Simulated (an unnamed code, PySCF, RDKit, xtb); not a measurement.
# Isomers of C4H10N2O, a sample narrowed down

Which of a sample of isomers of C4H10N2O is the most stable in the gas at 298.15 K, and what are its properties? The sample is small against all isomers, and the most stable one of this formula need not be in it.

The funnel: GFN2-xTB relaxations, single points with a density functional, relaxations at B3LYP-D3(BJ)/def2-SVP, harmonic vibrations (at GFN2-xTB), and a last energy at a higher level. All values are calculated.

## (1) Drawing up candidates

Isomers were taken from a list of plausible structures; this is a sample, not all of them. That gives 10 candidates.

```tsv
label	SMILES	spin
c033	N[C@@H]1CC[C@H](N)O1	singlet
c153	N[C@@H]1CO[C@@H](N)C1	singlet
c154	N[C@@H]1CCO[C@H]1N	singlet
c234	NC1(N)CCOC1	singlet
c269	N[C@@H]1CC[C@@H](N)O1	singlet
c329	N[C@@H]1CCO[C@@H]1N	singlet
c383	N[C@@H]1CO[C@H](N)C1	singlet
c421	NC1(N)CCCO1	singlet
c453	N[C@@H]1COC[C@H]1N	singlet
c944	N[C@@H]1COC[C@@H]1N	singlet
```

Candidates are built by distance geometry, with a force field where one applies, in up to four conformers (letters a to d).

## (2) Search with GFN2-xTB

All 37 starts are relaxed the same way. One of them, c421b (taken from a list of positional isomers, embedded by distance geometry and MMFF94), in full:

The input, start.xyz:

```xyz
17
c421b
C     -1.776481     0.909970     0.009494
C     -0.381259     0.885177    -0.609056
C      0.381447     1.763571     0.339922
C     -0.247021     1.331245     1.651364
N     -2.689492     1.867072    -0.496296
N     -2.495179    -0.313651    -0.232654
O     -1.678351     1.076779     1.433521
H     -3.449921     1.974011     0.184580
H     -2.178738     2.813848    -0.377828
H     -2.895004    -0.191539    -1.189951
H     -3.309801    -0.320687     0.376587
H      0.051887    -0.098273    -0.633271
H     -0.433302     1.233730    -1.633469
H      1.476833     1.592774     0.270156
H      0.165961     2.808473     0.159762
H     -0.162195     2.112427     2.438506
H      0.172665     0.376168     2.066481
```

Started as:

```bash
$ xtb start.xyz --gfn 2 --opt
```

Output, shortened:

```text
* xtb version 6.7.1
[...]
          :  # basis functions                  38          :
[...]
          :  # electrons                        42          :
[...]
          :  Hamiltonian                  GFN2-xTB          :
[...]
          :  net charge                          0          :
          :  unpaired electrons                  0          :
[...]
   *** convergence criteria satisfied after 10 iterations ***
[...]
   *** GEOMETRY OPTIMIZATION CONVERGED AFTER 18 ITERATIONS ***
[...]
   *** convergence criteria satisfied after 3 iterations ***
[...]
         ::                     SUMMARY                     ::
         :::::::::::::::::::::::::::::::::::::::::::::::::::::
         :: total energy             -23.573335797022 Eh    ::
         :: gradient norm              0.000908607168 Eh/a0 ::
         :: HOMO-LUMO gap             10.911332716296 eV    ::
         ::.................................................::
         :: SCC energy               -23.822936914691 Eh    ::
         :: -> isotropic ES            0.047345598007 Eh    ::
         :: -> anisotropic ES         -0.000684874012 Eh    ::
         :: -> anisotropic XC          0.012374075528 Eh    ::
         :: -> dispersion             -0.010937262400 Eh    ::
         :: repulsion energy           0.249601117669 Eh    ::
         :: add. restraining           0.000000000000 Eh    ::
         :: total charge               0.000000000000 e     ::
         :::::::::::::::::::::::::::::::::::::::::::::::::::::
[...]
        21        2.0000           -0.3798307             -10.3357 (HOMO)
        22                          0.0211534               0.5756 (LUMO)
[...]
          | TOTAL ENERGY              -23.573335797022 Eh   |
          | GRADIENT NORM               0.000908607168 Eh/α |
          | HOMO-LUMO GAP              10.911332716296 eV   |
           -------------------------------------------------
[...]
```

## (3) The minima found

37 of the 37 relaxations converged. 37 distinct structures remain, the lowest 22 here:

```tsv
label	start	SMILES after	spin	energy (kcal/mol)
c421b	drawn	NC1(N)CCCO1	singlet	0.0
c421a	drawn	NC1(N)CCCO1	singlet	0.4
c421c	drawn	NC1(N)CCCO1	singlet	2.5
c033a	drawn	N[C@@H]1CC[C@H](N)O1	singlet	2.6
c421d	drawn	NC1(N)CCCO1	singlet	3.1
c269a	drawn	N[C@@H]1CC[C@@H](N)O1	singlet	4.1
c033c	drawn	N[C@@H]1CC[C@H](N)O1	singlet	4.6
c033b	drawn	N[C@@H]1CC[C@H](N)O1	singlet	5.4
c033d	drawn	N[C@@H]1CC[C@H](N)O1	singlet	6.6
c153b	drawn	N[C@@H]1CO[C@@H](N)C1	singlet	6.8
c153c	drawn	N[C@@H]1CO[C@@H](N)C1	singlet	7.4
c383a	drawn	N[C@@H]1CO[C@H](N)C1	singlet	7.5
c234b	drawn	NC1(N)CCOC1	singlet	8.4
c269c	drawn	N[C@@H]1CC[C@@H](N)O1	singlet	8.4
c383d	drawn	N[C@@H]1CO[C@H](N)C1	singlet	8.7
c234c	drawn	NC1(N)CCOC1	singlet	9.3
c269b	drawn	N[C@@H]1CC[C@@H](N)O1	singlet	9.3
c234a	drawn	NC1(N)CCOC1	singlet	9.3
c329a	drawn	N[C@@H]1CCO[C@@H]1N	singlet	9.3
c153d	drawn	N[C@@H]1CO[C@@H](N)C1	singlet	9.5
c234d	drawn	NC1(N)CCOC1	singlet	9.6
c154a	drawn	N[C@@H]1CCO[C@H]1N	singlet	9.8
```

## (4) Screening with a density functional

A choice of the minima (the low ones first, few conformers of a pattern, up to a cap) and the lowest that fell apart get a single point at r2SCAN-D4/def2-SVP on the tight-binding geometry, and one at HF/STO-3G for comparison. Some singlets are also tried as triplets at the same geometry (label ending in t). Within 40 kcal/mol but not screened, among others: c421c, c421d, c033b, c033d, c269b, c234a, c153d, c234d, c383c, c153a and 11 more. The first, c421b:

The input, input.yaml:

```yaml
crystal:
  periodic: [false, false, false]
  atoms:
    - {symbol: C, position_ang: [-1.840678, 1.021218, 0.018207]}
    - {symbol: C, position_ang: [-0.453272, 1.065424, -0.667093]}
    - {symbol: C, position_ang: [0.463463, 1.673897, 0.392791]}
    - {symbol: C, position_ang: [-0.263522, 1.287695, 1.680854]}
    - {symbol: N, position_ang: [-2.764814, 1.928956, -0.625520]}
    - {symbol: "N", position_ang: [-2.347423, -0.333013, -0.005041]}
    - {symbol: O, position_ang: [-1.636397, 1.405650, 1.374271]}
    - {symbol: H, position_ang: [-3.645099, 1.935148, -0.120002]}
    - {symbol: H, position_ang: [-2.398141, 2.874244, -0.604422]}
    - {symbol: H, position_ang: [-2.644041, -0.561195, -0.946654]}
    - {symbol: H, position_ang: [-3.148915, -0.408495, 0.612118]}
    - {symbol: H, position_ang: [-0.156698, 0.044152, -0.899251]}
    - {symbol: H, position_ang: [-0.497111, 1.645674, -1.585545]}
    - {symbol: H, position_ang: [1.477320, 1.283316, 0.354620]}
    - {symbol: H, position_ang: [0.496184, 2.760286, 0.295873]}
    - {symbol: H, position_ang: [-0.056545, 1.947130, 2.524638]}
    - {symbol: H, position_ang: [-0.032261, 0.251008, 1.958004]}
basis:
  gaussian: {orbitals: def2-SVP}
magnetization: {spin_polarized: false, initial_magnetization: 0}
hamiltonian: {xc: r2scan, dispersion: d4}
scf: {lower_state_search: off}
output: {orbitals: {seedname: orbitals}}
```

Started as:

```bash
$ dft run input.yaml --threads 2 --pin off --max-ram 5220MiB --events-out events.jsonl --progress --plain --runs-dir runs
```

Output, shortened:

```text
Warning: RAYON_NUM_THREADS=2 ignored (pool sized by the plan → 2); use --threads N
Functional definition: r2SCAN
  name "r2SCAN"
[...]
1699 factors; their error is unknown
[...]
mean field -9325.81487296 eV, -342.7173753168 hartree, gradient 3.1e-6 eV, S^2 0.000000; 0 other end points of the search recorded, 0 dependent functions left out
reference -9325.81488410 eV, -342.7173757263 hartree; 28, 28 occupied and 120, 120 virtual orbitals, 1699 factors
Total energy: -9325.91729053 eV, -342.7211390932 hartree
Checks for a lower state left out: stability, starts, cluster_reference, orbital_swaps, neighbouring_geometries, increment
```

Wall time 4.2 s (2 threads of Arm Neoverse V2, shared host); peak memory 0.19 GiB.

Relative energies in kcal/mol, each column from its lowest structure that stays in one piece:

```tsv
label	SMILES	spin	GFN2-xTB	HF/STO-3G	r2SCAN-D4/def2-SVP
c421a	NC1(N)CCCO1	singlet	0.4	0.2	0.0
c421b	NC1(N)CCCO1	singlet	0.0	0.0	1.2
c033a	N[C@@H]1CC[C@H](N)O1	singlet	2.6	1.2	2.3
c269a	N[C@@H]1CC[C@@H](N)O1	singlet	4.1	3.6	2.7
c033c	N[C@@H]1CC[C@H](N)O1	singlet	4.6	4.6	5.1
c269c	N[C@@H]1CC[C@@H](N)O1	singlet	8.4	7.7	7.2
c329a	N[C@@H]1CCO[C@@H]1N	singlet	9.3	7.4	8.1
c153b	N[C@@H]1CO[C@@H](N)C1	singlet	6.8	6.6	8.7
c383a	N[C@@H]1CO[C@H](N)C1	singlet	7.5	6.8	9.2
c383d	N[C@@H]1CO[C@H](N)C1	singlet	8.7	7.2	9.4
c153c	N[C@@H]1CO[C@@H](N)C1	singlet	7.4	7.5	9.4
c154a	N[C@@H]1CCO[C@H]1N	singlet	9.8	8.7	10.2
c234b	NC1(N)CCOC1	singlet	8.4	8.5	12.3
c234c	NC1(N)CCOC1	singlet	9.3	9.1	12.8
c329b	N[C@@H]1CCO[C@@H]1N	singlet	10.0	8.9	13.1
c154d	N[C@@H]1CCO[C@H]1N	singlet	11.1	11.1	14.2
c033at	N[C@@H]1CC[C@H](N)O1	triplet	–	–	148.5
c421at	NC1(N)CCCO1	triplet	–	–	150.7
```

## (5) Third filter: density-functional geometries

6 candidates are relaxed at B3LYP-D3(BJ)/def2-SVP (chosen among the lowest in one piece, one conformer a pattern). The first, c421a:

The input, input.yaml:

```yaml
crystal:
  periodic: [false, false, false]
  atoms:
    - {symbol: C, position_ang: [-0.454673, -0.032178, 1.082423]}
    - {symbol: C, position_ang: [0.390670, -1.226200, 1.553549]}
    - {symbol: C, position_ang: [0.455627, -2.073443, 0.288297]}
    - {symbol: C, position_ang: [0.529791, -1.002929, -0.801512]}
    - {symbol: "N", position_ang: [-0.154743, 1.168226, 1.828585]}
    - {symbol: N, position_ang: [-1.858974, -0.366470, 1.194969]}
    - {symbol: O, position_ang: [-0.149706, 0.135458, -0.299213]}
    - {symbol: H, position_ang: [0.827806, 1.403996, 1.747489]}
    - {symbol: H, position_ang: [-0.686613, 1.945865, 1.451092]}
    - {symbol: H, position_ang: [-2.150136, -0.267376, 2.160462]}
    - {symbol: H, position_ang: [-2.404796, 0.272461, 0.626858]}
    - {symbol: H, position_ang: [-0.083035, -1.732971, 2.388404]}
    - {symbol: H, position_ang: [1.380723, -0.880331, 1.850960]}
    - {symbol: H, position_ang: [1.308705, -2.747317, 0.263218]}
    - {symbol: H, position_ang: [-0.466234, -2.644370, 0.186208]}
    - {symbol: H, position_ang: [0.050857, -1.309284, -1.734945]}
    - {symbol: H, position_ang: [1.571228, -0.722922, -1.013031]}
basis:
  gaussian:
    orbitals: def2-SVP
hamiltonian:
  xc: {name: B3LYP}
  dispersion: d3bj
scf:
  lower_state_search: "off"
relax:
  f_tol: 0.006
```

Started as:

```bash
$ dft run input.yaml --threads 2 --pin off --max-ram 5220MiB --events-out events.jsonl --progress --plain --runs-dir runs
```

Output:

```text
Warning: RAYON_NUM_THREADS=2 ignored (pool sized by the plan → 2); use --threads N
The last accepted step is kept in runs//last_step.txt (removed where the run ends without a failure and the disk answers)
Functional definition: B3LYP
  name "B3LYP"
  parameter a0 = 0.2
  parameter ax = 0.72
  parameter ac = 0.81
  exchange = (1 - a0 - ax)*slater_x + ax*b88_x + a0*exact_x
  correlation = (1 - ac)*vwn_rpa_c + ac*lyp_c
these checks for a lower state are left out or cut short: stability, starts, cluster_reference, orbital_swaps, neighbouring_geometries, increment
1686 factors; integrals over basis functions are off by at most 5.0e-4 eV
mean field evaluation 1: about -9318.3564 eV, gradient 7.7e1 eV
mean field evaluation 2: about -9311.0213 eV, gradient 9.5e1 eV
mean field evaluation 4: about -9331.0993 eV, gradient 3.1e0 eV
mean field evaluation 8: about -9331.1692 eV, gradient 6.2e-2 eV
mean field evaluation 16: about -9331.1692 eV, gradient 6.7e-6 eV
mean field -9331.16917988 eV, -342.9141424668 hartree, gradient 6.8e-6 eV, S^2 0.000000; 0 other end points of the search recorded, 0 dependent functions left out
the calculation of the forces begins
reference -9331.16943941 eV, -342.9141520044 hartree; 28, 28 occupied and 120, 120 virtual orbitals, 1686 factors
relax step   1: F+E_penalty+E_count = -9331.83092506 eV  Δ(F+E_penalty+E_count) = +0.000e0 eV  max|allowed force component| = 5.494e-1 eV/Å  Δτ_max = 0.0000 Å  (15 SCF iters, accepted)
these checks for a lower state are left out or cut short: stability, starts, cluster_reference, orbital_swaps, neighbouring_geometries, increment
1686 factors; integrals over basis functions are off by at most 5.0e-4 eV
mean field -9331.20416408 eV, -342.9154281126 hartree, gradient 8.5e-7 eV, S^2 0.000000; 0 other end points of the search recorded, 0 dependent functions left out
the calculation of the forces begins
reference -9331.20442443 eV, -342.9154376801 hartree; 28, 28 occupied and 120, 120 virtual orbitals, 1686 factors
relax step   2: F+E_penalty+E_count = -9331.86342907 eV  Δ(F+E_penalty+E_count) = -3.250e-2 eV  max|allowed force component| = 1.766e-1 eV/Å  Δτ_max = 0.0391 Å  (20 SCF iters, accepted)
these checks for a lower state are left out or cut short: stability, starts, cluster_reference, orbital_swaps, neighbouring_geometries, increment
1686 factors; integrals over basis functions are off by at most 5.0e-4 eV
mean field evaluation 32: about -9331.2107 eV, gradient 8.4e-7 eV
mean field -9331.21072424 eV, -342.9156691939 hartree, gradient 8.4e-7 eV, S^2 0.000000; 0 other end points of the search recorded, 0 dependent functions left out
the calculation of the forces begins
reference -9331.21098482 eV, -342.9156787701 hartree; 28, 28 occupied and 120, 120 virtual orbitals, 1686 factors
relax step   3: F+E_penalty+E_count = -9331.86958829 eV  Δ(F+E_penalty+E_count) = -6.159e-3 eV  max|allowed force component| = 7.850e-2 eV/Å  Δτ_max = 0.0361 Å  (20 SCF iters, accepted)
[... from here on, the SCF cycles and remarks between the steps are left out ...]
relax step   4: F+E_penalty+E_count = -9331.87136949 eV  Δ(F+E_penalty+E_count) = -1.781e-3 eV  max|allowed force component| = 4.022e-2 eV/Å  Δτ_max = 0.0274 Å  (20 SCF iters, accepted)
relax step   5: F+E_penalty+E_count = -9331.87220815 eV  Δ(F+E_penalty+E_count) = -8.387e-4 eV  max|allowed force component| = 6.047e-2 eV/Å  Δτ_max = 0.0410 Å  (19 SCF iters, accepted)
relax step   6: F+E_penalty+E_count = -9331.87304964 eV  Δ(F+E_penalty+E_count) = -8.415e-4 eV  max|allowed force component| = 3.738e-2 eV/Å  Δτ_max = 0.0225 Å  (20 SCF iters, accepted)
relax step   7: F+E_penalty+E_count = -9331.87347368 eV  Δ(F+E_penalty+E_count) = -4.240e-4 eV  max|allowed force component| = 1.229e-2 eV/Å  Δτ_max = 0.0168 Å  (20 SCF iters, accepted)
relax step   8: F+E_penalty+E_count = -9331.87375622 eV  Δ(F+E_penalty+E_count) = -2.825e-4 eV  max|allowed force component| = 1.668e-2 eV/Å  Δτ_max = 0.0323 Å  (19 SCF iters, accepted)
relax step   9: F+E_penalty+E_count = -9331.87382033 eV  Δ(F+E_penalty+E_count) = -6.412e-5 eV  max|allowed force component| = 1.626e-2 eV/Å  Δτ_max = 0.0185 Å  (20 SCF iters, accepted)
relax step  10: F+E_penalty+E_count = -9331.87385956 eV  Δ(F+E_penalty+E_count) = -3.923e-5 eV  max|allowed force component| = 6.980e-3 eV/Å  Δτ_max = 0.0026 Å  (13 SCF iters, accepted)
these checks for a lower state are left out or cut short: stability, starts, cluster_reference, orbital_swaps, neighbouring_geometries, increment
1686 factors; integrals over basis functions are off by at most 4.8e-4 eV
mean field -9331.21374685 eV, -342.9157802729 hartree, gradient 2.4e-6 eV, S^2 0.000000; 0 other end points of the search recorded, 0 dependent functions left out
the calculation of the forces begins
reference -9331.21400774 eV, -342.9157898604 hartree; 28, 28 occupied and 120, 120 virtual orbitals, 1686 factors
relax step  11: F+E_penalty+E_count = -9331.87386566 eV  Δ(F+E_penalty+E_count) = -6.096e-6 eV  max|allowed force component| = 1.787e-3 eV/Å  Δτ_max = 0.0015 Å  (12 SCF iters, accepted)
Total energy: -9331.87412655 eV, -342.9400487791 hartree
Atom 0 at    -0.426656    -0.015903     1.115323 Å, force     0.001672    -0.001633    -0.000767 eV/Å
Atom 1 at     0.431041    -1.208441     1.564299 Å, force    -0.000205     0.000316    -0.000367 eV/Å
Atom 2 at     0.452342    -2.069973     0.303084 Å, force    -0.000802     0.000378    -0.000378 eV/Å
Atom 3 at     0.493521    -1.009151    -0.809955 Å, force     0.000499    -0.001131     0.000766 eV/Å
Atom 4 at    -0.186850     1.162249     1.906006 Å, force    -0.001245    -0.000652     0.000054 eV/Å
Atom 5 at    -1.835082    -0.382831     1.111804 Å, force    -0.001787     0.000034    -0.000852 eV/Å
Atom 6 at    -0.043237     0.187582    -0.250561 Å, force    -0.000778     0.001311     0.001496 eV/Å
Atom 7 at     0.797729     1.426204     1.851073 Å, force     0.000295     0.000972    -0.000161 eV/Å
Atom 8 at    -0.719109     1.941990     1.516401 Å, force     0.000643     0.000396     0.000105 eV/Å
Atom 9 at    -2.219970    -0.269661     2.049918 Å, force     0.001267     0.000325    -0.000364 eV/Å
Atom 10 at    -2.335973     0.252089     0.489441 Å, force     0.000416    -0.000288     0.000613 eV/Å
Atom 11 at     0.003500    -1.711045     2.442572 Å, force     0.000052    -0.000114     0.000218 eV/Å
Atom 12 at     1.441573    -0.852832     1.825805 Å, force    -0.000168     0.000014     0.000096 eV/Å
Atom 13 at     1.300141    -2.768945     0.256377 Å, force    -0.000154     0.000345    -0.000035 eV/Å
Atom 14 at    -0.482485    -2.644628     0.242347 Å, force     0.000512     0.000140    -0.000048 eV/Å
Atom 15 at    -0.092292    -1.308193    -1.695904 Å, force    -0.000108    -0.000373    -0.000425 eV/Å
Atom 16 at     1.528303    -0.808296    -1.144216 Å, force    -0.000110    -0.000042     0.000050 eV/Å
Dipole moment:     0.068120     0.059679     0.041304 e Å
Checks for a lower state left out: stability, starts, cluster_reference, orbital_swaps, neighbouring_geometries, increment
```

Wall time 51 s (2 threads of Arm Neoverse V2, shared host); peak memory 0.39 GiB.

Energy change by step (eV): 0.0000, -0.0325, -0.0387, -0.0404, -0.0413, -0.0421, -0.0425, -0.0428, -0.0429, -0.0429, -0.0429.

After the run. Some bond lengths: C1–C2 1.536 Å, C2–C3 1.528 Å, C3–C4 1.538 Å, C1–N5 1.439 Å, C1–N6 1.455 Å, C1–O7 1.433 Å, C4–O7 1.426 Å, N5–H8 1.021 Å, N5–H9 1.021 Å, N6–H10 1.020 Å, N6–H11 1.020 Å, C2–H12 1.099 Å, C2–H13 1.103 Å, C3–H14 1.100 Å, C3–H15 1.099 Å, C4–H16 1.103 Å. Some angles: C1–C2–C3 101.8°, C2–C1–N5 112.5°, C2–C1–N6 110.2°, C2–C1–O7 103.9°, N5–C1–N6 111.7°, N5–C1–O7 111.3°, N6–C1–O7 107.0°, C2–C3–C4 102.1°, C3–C4–O7 106.6°, C1–O7–C4 110.8°.

(Part 1 of 3 ends here.)
